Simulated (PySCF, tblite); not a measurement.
# C3H13AlN2Si2: geometry, infrared bands and NMR shifts

Aim: predict the infrared bands and NMR shifts of C3H13AlN2Si2 (`C[CH2][AlH][N]1[SiH2]CN[SiH2]1`).

Programs: tblite 0.8.0 and PySCF 2.14.0, with density-fitted response routines of our own. Each step states its level of theory. These are calculated values for one molecule in the gas phase, unless marked as measured. Atoms are numbered from 0 throughout.

## Step 1: Starting geometry

21 atoms, charge 0, multiplicity 1; geometry from: force field or distance geometry start.

Bonds of the start (Å): C0–C1 1.52, C1–Al2 1.99, Al2–N3 1.90, N3–Si4 1.82, Si4–C5 1.86, C5–N6 1.46, N6–Si7 1.81, Si7–N3 1.77, C0–H8 1.10, C0–H9 1.11, C0–H10 1.12, C1–H11 1.10, C1–H12 1.14, Al2–H13 1.59, Si4–H14 1.47, Si4–H15 1.45, C5–H16 1.12, C5–H17 1.10, N6–H18 1.04, Si7–H19 1.46, Si7–H20 1.48.

## Step 2: Relaxing the molecule with GFN2-xTB

Job settings and geometry (Å):

```
{"job": {"kind": "relax", "xc": "GFN2-xTB", "basis": "xTB"}, "charge": 0, "multiplicity": 1}
C      3.847500     0.181800     0.306300
C      2.507300    -0.521900     0.186800
Al     1.026700     0.729300    -0.241400
N     -0.615100    -0.112800    -0.683800
Si    -1.259800    -0.979600     0.777800
C     -3.019500    -0.371000     0.765600
N     -3.330300    -0.109800    -0.639900
Si    -1.947000     0.996200    -1.019600
H      3.708200     1.144000     0.829000
H      4.284200     0.325600    -0.703400
H      4.482000    -0.505900     0.915300
H      2.516700    -1.299800    -0.587800
H      2.229600    -0.971400     1.195100
H      1.300700     2.288400    -0.352600
H     -0.590000    -0.546700     2.008700
H     -1.136600    -2.416900     0.599000
H     -3.097300     0.634700     1.260200
H     -3.727300    -1.051400     1.253100
H     -3.184600    -0.963400    -1.223900
H     -1.982100     1.437900    -2.412500
H     -2.022300     2.129700    -0.077600
```

Run with:

```sh
$ OMP_NUM_THREADS=1 python probes_run.py task.json out
```

This one command runs all jobs of the session in turn.

What it wrote:

```text
step      E/eV     max force
  0    -637.96052    1.777
  1    -638.17536    1.383
  2    -638.35039    0.808
  3    -638.41447    0.626
  4    -638.50666    0.474
  5    -638.54015    0.451
  6    -638.60005    0.484
  7    -638.64278    0.453
  8    -638.68027    0.403
  9    -638.70822    0.416
 10    -638.74058    0.382
 11    -638.77864    0.462
 12    -638.82092    0.510
 13    -638.85675    0.428
 14    -638.88067    0.319
 15    -638.89766    0.282
 16    -638.91629    0.397
 17    -638.93475    0.363
 18    -638.94900    0.254
 19    -638.95930    0.198
 20    -638.96746    0.244
 21    -638.97487    0.221
 22    -638.98286    0.219
 23    -638.99061    0.196
 24    -638.99665    0.218
 25    -639.00204    0.248
 26    -639.00750    0.178
 27    -639.01431    0.174
 28    -639.01818    0.126
 29    -639.02161    0.135
 30    -639.02375    0.112
 31    -639.02608    0.138
 32    -639.02869    0.154
 33    -639.03229    0.144
 34    -639.03695    0.200
 35    -639.04206    0.210
 36    -639.04684    0.180
 37    -639.04433    0.708
 38    -639.05520    0.201
 39    -639.05991    0.195
 40    -639.07542    0.707
 41    -639.08351    0.251
 42    -639.09819    0.207
 43    -639.10226    1.324
 44    -639.12429    0.295
 45    -639.13415    0.202
 46    -639.12520    1.453
 47    -639.15206    0.244
 48    -639.15780    0.248
 49    -639.16771    0.418
 50    -639.17167    0.196
 51    -639.17916    0.165
 52    -639.18555    0.177
 53    -639.19056    0.130
 54    -639.19303    0.115
 55    -639.19602    0.140
 56    -639.19828    0.100
 57    -639.19996    0.097
 58    -639.20121    0.072
 59    -639.20215    0.081
 60    -639.20319    0.095
 61    -639.20430    0.082
 62    -639.20525    0.083
 63    -639.20582    0.044
 64    -639.20610    0.045
 65    -639.20630    0.058
 66    -639.20651    0.052
 67    -639.20679    0.045
 68    -639.20715    0.041
 69    -639.20754    0.049
 70    -639.20786    0.053
 71    -639.20813    0.063
 72    -639.20843    0.062
 73    -639.20888    0.055
 74    -639.20940    0.057
 75    -639.20984    0.040
 76    -639.21013    0.030
 77    -639.21038    0.045
 78    -639.21073    0.059
 79    -639.21111    0.053
 80    -639.21137    0.026
 81    -639.21150    0.024
 82    -639.21158    0.019
 83    -639.21170    0.026
 84    -639.21182    0.023
 85    -639.21191    0.018
 86    -639.21199    0.021
 87    -639.21210    0.025
 88    -639.21227    0.038
 89    -639.21250    0.037
 90    -639.21274    0.036
 91    -639.21292    0.030
 92    -639.21310    0.027
 93    -639.21330    0.040
 94    -639.21350    0.037
 95    -639.21365    0.026
 96    -639.21376    0.028
 97    -639.21388    0.029
 98    -639.21406    0.038
 99    -639.21435    0.047
100    -639.21469    0.048
101    -639.21496    0.045
102    -639.21513    0.033
103    -639.21531    0.028
104    -639.21557    0.030
105    -639.21578    0.032
106    -639.21606    0.029
107    -639.21625    0.025
108    -639.21641    0.024
109    -639.21655    0.023
110    -639.21670    0.024
111    -639.21684    0.028
112    -639.21691    0.030
113    -639.21701    0.020
114    -639.21709    0.023
115    -639.21723    0.027
116    -639.21734    0.026
117    -639.21745    0.024
118    -639.21750    0.017
119    -639.21756    0.013
120    -639.21762    0.021
121    -639.21772    0.032
122    -639.21785    0.036
123    -639.21800    0.029
124    -639.21815    0.033
125    -639.21832    0.041
126    -639.21854    0.056
127    -639.21883    0.066
128    -639.21918    0.065
129    -639.21953    0.055
130    -639.21983    0.039
131    -639.22002    0.046
132    -639.22007    0.061
133    -639.22039    0.035
134    -639.22056    0.019
135    -639.22079    0.021
136    -639.22087    0.025
137    -639.22094    0.017
138    -639.22099    0.011
139    -639.22103    0.010
140    -639.22105    0.010
141    -639.22107    0.011
142    -639.22110    0.012
143    -639.22113    0.012
144    -639.22115    0.013
145    -639.22118    0.013
146    -639.22120    0.010
147    -639.22122    0.009
```

The steps of the relaxation: (not every step is listed)

| step | energy from step 0 (eV) | largest force (eV/Å) |
| --- | --- | --- |
| 0 | 0.0000 | 1.7773 |
| 1 | -0.2148 | 1.3825 |
| 2 | -0.3899 | 0.8076 |
| 3 | -0.4540 | 0.6262 |
| 4 | -0.5461 | 0.4740 |
| 5 | -0.5796 | 0.4512 |
| 6 | -0.6395 | 0.4842 |
| 7 | -0.6823 | 0.4526 |
| 8 | -0.7197 | 0.4027 |
| 21 | -1.0144 | 0.2213 |
| 34 | -1.0764 | 0.2000 |
| 47 | -1.1915 | 0.2439 |
| 60 | -1.2427 | 0.0948 |
| 73 | -1.2484 | 0.0553 |
| 86 | -1.2515 | 0.0208 |
| 99 | -1.2538 | 0.0472 |
| 112 | -1.2564 | 0.0299 |
| 125 | -1.2578 | 0.0409 |
| 138 | -1.2605 | 0.0114 |
| 142 | -1.2606 | 0.0118 |
| 143 | -1.2606 | 0.0116 |
| 144 | -1.2606 | 0.0128 |
| 145 | -1.2607 | 0.0130 |
| 146 | -1.2607 | 0.0100 |
| 147 | -1.2607 | 0.0095 |

Close pairs (by a distance rule), those that changed most:

| bond | before (Å) | after (Å) | change (Å) |
| --- | --- | --- | --- |
| N6–Si7 | 1.811 | 1.707 | -0.104 |
| Al2–N3 | 1.897 | 1.807 | -0.090 |
| N3–Si4 | 1.817 | 1.737 | -0.081 |
| Si4–C5 | 1.862 | 1.909 | +0.047 |
| Al2–H13 | 1.587 | 1.547 | -0.040 |
| C1–H12 | 1.138 | 1.100 | -0.039 |
| N6–H18 | 1.044 | 1.006 | -0.038 |
| C5–H16 | 1.123 | 1.095 | -0.029 |

The next job starts from the end point, and lists it.

## Step 3: Vibrational analysis with GFN2-xTB

Job settings and geometry (Å):

```
{"job": {"kind": "ir", "xc": "GFN2-xTB", "basis": "xTB"}, "charge": 0, "multiplicity": 1}
C      3.948430     0.304965     0.185336
C      2.691356    -0.576264     0.274093
Al     1.119681     0.537346    -0.264867
N     -0.625761     0.148275    -0.003425
Si    -1.389872    -0.957110     1.096705
C     -3.218052    -0.700136     0.611342
N     -3.247772     0.419637    -0.304485
Si    -1.801821     1.017118    -0.988371
H      3.902123     1.110338     0.918135
H      4.020797     0.766314    -0.800441
H      4.859379    -0.267910     0.361904
H      2.833015    -1.460356    -0.364821
H      2.594968    -0.976872     1.293570
H      1.374036     1.888487    -0.972981
H     -1.148566    -0.567180     2.494449
H     -0.981407    -2.348257     0.857980
H     -3.846473    -0.479449     1.480324
H     -3.638285    -1.598602     0.142958
H     -4.156947     0.638500    -0.675650
H     -1.573942     0.649590    -2.399064
H     -1.723806     2.468511    -0.788460
```

What it wrote:

```text
mode    cm-1     km/mol
  1      19.4      0.62
  2      27.6      0.15
  3      38.7      0.36
  4      47.9      0.47
  5      69.0      7.09
  6     106.2      0.37
  7     136.1      0.09
  8     151.9      1.81
  9     179.1      6.41
 10     290.0      5.47
 11     370.5     66.46
 12     403.2     27.98
 13     456.9     22.36
 14     468.0     11.27
 15     494.1     53.90
 16     516.0      4.80
 17     540.1      2.75
 18     548.0    160.41
 19     574.2    103.68
 20     598.5     10.09
 21     645.8    422.03
 22     658.3    210.79
 23     697.3     12.17
 24     746.0    137.48
 25     780.1    151.75
 26     789.6     71.11
 27     811.5    230.58
 28     850.1     28.56
 29     876.5    703.17
 30     898.1      9.09
 31     960.4    235.52
 32     962.7    257.60
 33    1029.7      2.61
 34    1142.6     37.05
 35    1166.4      7.83
 36    1191.0     56.50
 37    1205.2      4.60
 38    1215.1      2.78
 39    1359.8     45.28
 40    1404.9      0.41
 41    1462.0      0.71
 42    1496.9      1.97
 43    1499.3      1.24
 44    1499.7      2.57
 45    1759.6    297.88
 46    2127.3    366.40
 47    2174.5    534.11
 48    2199.8    206.83
 49    2212.0    333.57
 50    2859.4     33.02
 51    2868.6     89.69
 52    2881.6     38.22
 53    2918.1     66.60
 54    2983.4     44.92
 55    2989.6     53.77
 56    3004.4     24.78
 57    3469.3      6.53
```

The strongest bands and the atoms that carry them (share of the mass-weighted mode):

| cm⁻¹ | km/mol | atoms |
| --- | --- | --- |
| 646 | 422.0 | H13 49 %, H14 13 % |
| 876 | 703.2 | N3 52 %, Si7 22 % |
| 960 | 235.5 | N3 49 %, H10 12 %, Si4 10 % |
| 963 | 257.6 | N3 27 %, H10 23 %, H11 11 % |
| 1760 | 297.9 | H13 96 % |
| 2127 | 366.4 | H19 90 % |
| 2174 | 534.1 | H14 75 %, H15 20 % |
| 2212 | 333.6 | H20 90 % |

## Step 4: Nuclear shieldings: PBE0/pcSseg-1

Same as in step 3 but for these lines:

```diff
@@ -1,2 +1,2 @@
-{"job": {"kind": "ir", "xc": "GFN2-xTB", "basis": "xTB"}, "charge": 0, "multiplicity": 1}
+{"job": {"kind": "nmr", "xc": "PBE0", "basis": "pcSseg-1"}, "charge": 0, "multiplicity": 1}
 C      3.948430     0.304965     0.185336
```

Method: GIAO PBE0/pcSseg-1 NMR shielding, non-relativistic, gas phase.

What it wrote:

```text
coarse grid: 18320 points
cycle   1  E = -1052.3010411590  dE =  6.153e-01  |g| = 7.119e-01  |ddm| = 4.167e+00
cycle   2  E = -1052.1504021502  dE =  1.506e-01  |g| = 1.066e+00  |ddm| = 1.496e+00
cycle   3  E = -1052.4144054922  dE = -2.640e-01  |g| = 1.319e-01  |ddm| = 1.008e+00
cycle   4  E = -1052.4179575015  dE = -3.552e-03  |g| = 5.218e-02  |ddm| = 1.512e-01
cycle   5  E = -1052.4185974796  dE = -6.400e-04  |g| = 1.161e-02  |ddm| = 5.079e-02
cycle   6  E = -1052.4186222138  dE = -2.473e-05  |g| = 4.432e-03  |ddm| = 1.382e-02
cycle   7  E = -1052.4186264063  dE = -4.193e-06  |g| = 6.436e-04  |ddm| = 3.866e-03
final grid: 161192 points
cycle   8  E = -1052.4598421045  dE = -2.344e-05  |g| = 9.000e-03  |ddm| = 2.096e-02
cycle   9  E = -1052.4598252765  dE =  1.683e-05  |g| = 1.238e-02  |ddm| = 1.798e-02
cycle  10  E = -1052.4598616260  dE = -3.635e-05  |g| = 1.148e-03  |ddm| = 1.058e-02
cycle  11  E = -1052.4598618923  dE = -2.663e-07  |g| = 3.326e-04  |ddm| = 1.086e-03
cycle  12  E = -1052.4598619163  dE = -2.401e-08  |g| = 7.773e-05  |ddm| = 3.226e-04
cycle  13  E = -1052.4598619174  dE = -1.100e-09  |g| = 3.323e-05  |ddm| = 8.606e-05
cycle  14  E = -1052.4598619177  dE = -2.246e-10  |g| = 5.253e-06  |ddm| = 2.980e-05
converged SCF energy = -1052.4598619177

GIAO shielding tensors (ppm)
atom      isotropic    diamagn.    paramagn.     s11        s22        s33       span
  0 C      174.863     243.996     -69.134    168.585    170.782    185.220     16.635
  1 C      181.466     254.101     -72.634    174.172    180.286    189.942     15.770
  2 Al     330.913     800.130    -469.217    273.640    344.136    374.963    101.323
  3 N      212.063     331.930    -119.866    129.892    237.322    268.976    139.084
  4 Si     375.810     880.376    -504.566    328.260    367.598    431.571    103.311
  5 C      156.896     249.069     -92.173    136.843    139.912    193.933     57.090
  6 N      254.562     322.915     -68.353    202.089    237.221    324.376    122.287
  7 Si     365.725     879.694    -513.969    319.611    358.398    419.167     99.556
  8 H       30.638      28.517       2.121     26.125     28.824     36.963     10.838
  9 H       30.365      28.374       1.991     25.822     28.866     36.406     10.584
 10 H       30.042      25.838       4.205     24.905     27.830     37.392     12.487
 11 H       31.043      33.043      -2.000     25.873     30.159     37.097     11.224
 12 H       30.989      33.479      -2.489     26.025     30.334     36.609     10.584
 13 H       26.748      31.922      -5.174     22.709     26.239     31.295      8.586
 14 H       26.555      30.231      -3.676     22.564     24.703     32.399      9.835
 15 H       26.547      30.506      -3.960     22.737     25.055     31.848      9.111
 16 H       28.608      28.406       0.202     23.544     26.477     35.803     12.259
 17 H       28.695      29.313      -0.618     23.388     26.477     36.220     12.832
 18 H       31.842      29.563       2.279     21.380     29.499     44.648     23.268
 19 H       26.094      30.124      -4.031     22.215     24.237     31.828      9.613
 20 H       26.114      29.791      -3.678     22.377     24.072     31.892      9.514
```

Wall time 85 s (1 thread of Arm Neoverse N1, shared host); peak memory 1.1 GiB.

Shifts follow as δ = σ(reference) − σ, with reference shieldings (ppm) from runs at the same level and on the same kind of geometry: ¹H TMS 31.72, ¹³C TMS 186.9, ²⁹Si TMS 349.2, ¹⁵N NH3 267.7, ²⁷Al AlH4- 490.0. The references are single molecules in the gas phase, so shifts against H2O, NH3, PH3, H3PO4 or CFCl3 are not on the usual liquid scales and can be off by tens of ppm. Shifts against hydride references such as AlH4− lie on their own scale. Atoms listed in one row are averaged.

| atoms | environment | σ (ppm) | δ (ppm) |
| --- | --- | --- | --- |
| C5 | sp3 CH2 bonded to N and Si | 156.9 | 30.0 |
| C0 | methyl carbon | 174.9 | 12.1 |
| C1 | sp3 CH2 bonded to Al | 181.5 | 5.5 |
| H19, H20 | hydrogen on a silicon bonded to 2 N, in a 5-membered ring | 26.10 | 5.61 |
| H14, H15 | hydrogen on a silicon bonded to C, N, in a 5-membered ring | 26.55 | 5.17 |
| H13 | hydrogen on an aluminium bonded to C, N | 26.75 | 4.97 |
| H16, H17 | hydrogen on an sp3 CH2 bonded to N and Si | 28.65 | 3.07 |
| H8, H9, H10 | hydrogen on a methyl carbon | 30.35 | 1.37 |
| H11, H12 | hydrogen on an sp3 CH2 bonded to Al | 31.02 | 0.70 |
| H18 | hydrogen on a nitrogen bonded to C, Si, in a 5-membered ring | 31.84 | -0.13 |
| Al2 | aluminium bonded to C, N, H | 330.9 | 159.1 |
| N3 | nitrogen bonded to Al, 2 Si, in a 5-membered ring | 212.1 | 55.7 |
| N6 | nitrogen bonded to C, Si, H, in a 5-membered ring | 254.6 | 13.2 |
| Si7 | silicon bonded to 2 N, 2 H, in a 5-membered ring | 365.7 | -16.6 |
| Si4 | silicon bonded to C, N, 2 H, in a 5-membered ring | 375.8 | -26.7 |

Charges from the same density, by scheme (e):

| atoms | Mulliken | IAO | Hirshfeld | ESP fit |
| --- | --- | --- | --- | --- |
| C0 | -0.29 | -0.40 | -0.12 | -0.10 |
| C1 | -0.67 | -0.61 | -0.21 | -0.18 |
| Al2 | 1.01 | 0.90 | 0.54 | 0.85 |
| N3 | -1.15 | -1.05 | -0.41 | -0.70 |
| Si4 | 0.80 | 0.89 | 0.37 | 0.40 |
| C5 | -0.30 | -0.43 | -0.12 | 0.10 |
| N6 | -0.68 | -0.68 | -0.25 | -0.71 |
| Si7 | 0.90 | 1.02 | 0.38 | 0.75 |

Mayer bond orders: C0–C1 1.02, C1–Al2 0.85, Al2–N3 0.88, N3–Si4 0.93, Si4–C5 0.91, C5–N6 0.94, N6–Si7 1.02, Si7–N3 0.85.

Ring of atoms N3, Si4, C5, N6, Si7: NICS(0) -5.5, NICS(1) -2.2, NICS(1)zz -2.1 ppm (means of both faces).

## Step 5: Outcome

```
                                                              quantity                                          value
                             strongest single infrared mode (GFN2-xTB)                           876 cm⁻¹, 703 km/mol
                                          zero-point energy (GFN2-xTB)                                  94.1 kcal/mol
                                ¹³C shifts against TMS (PBE0/pcSseg-1)                            30.0, 12.1, 5.5 ppm
¹H shifts against TMS (PBE0/pcSseg-1, means over atoms taken as alike)  5.61, 5.17, 4.97, 3.07, 1.37, 0.70, -0.13 ppm
                             ²⁷Al shifts against AlH4- (PBE0/pcSseg-1)                                      159.1 ppm
                                ¹⁵N shifts against NH3 (PBE0/pcSseg-1)                                 55.7, 13.2 ppm
                               ²⁹Si shifts against TMS (PBE0/pcSseg-1)                               -16.6, -26.7 ppm
```

What this shows: Over 147 steps the energy fell by 1.261 eV; of the close pairs, N6–Si7 changed most, 1.811 to 1.707 Å. All 57 modes are real, so the xTB geometry is a minimum. The strongest single mode, at 876 cm⁻¹, moves mainly N3. Unscaled tight-binding wavenumbers are off by several per cent, some by more. Its intensities can rank the bands wrongly. The most deshielded carbon is C5 (sp3 CH2 bonded to N and Si), at 30.0 ppm: deshielded by the electronegative neighbour. At PBE0/pcSseg-1: Shielding is most anisotropic at N3 (span 139 ppm, paramagnetic term -120 ppm).
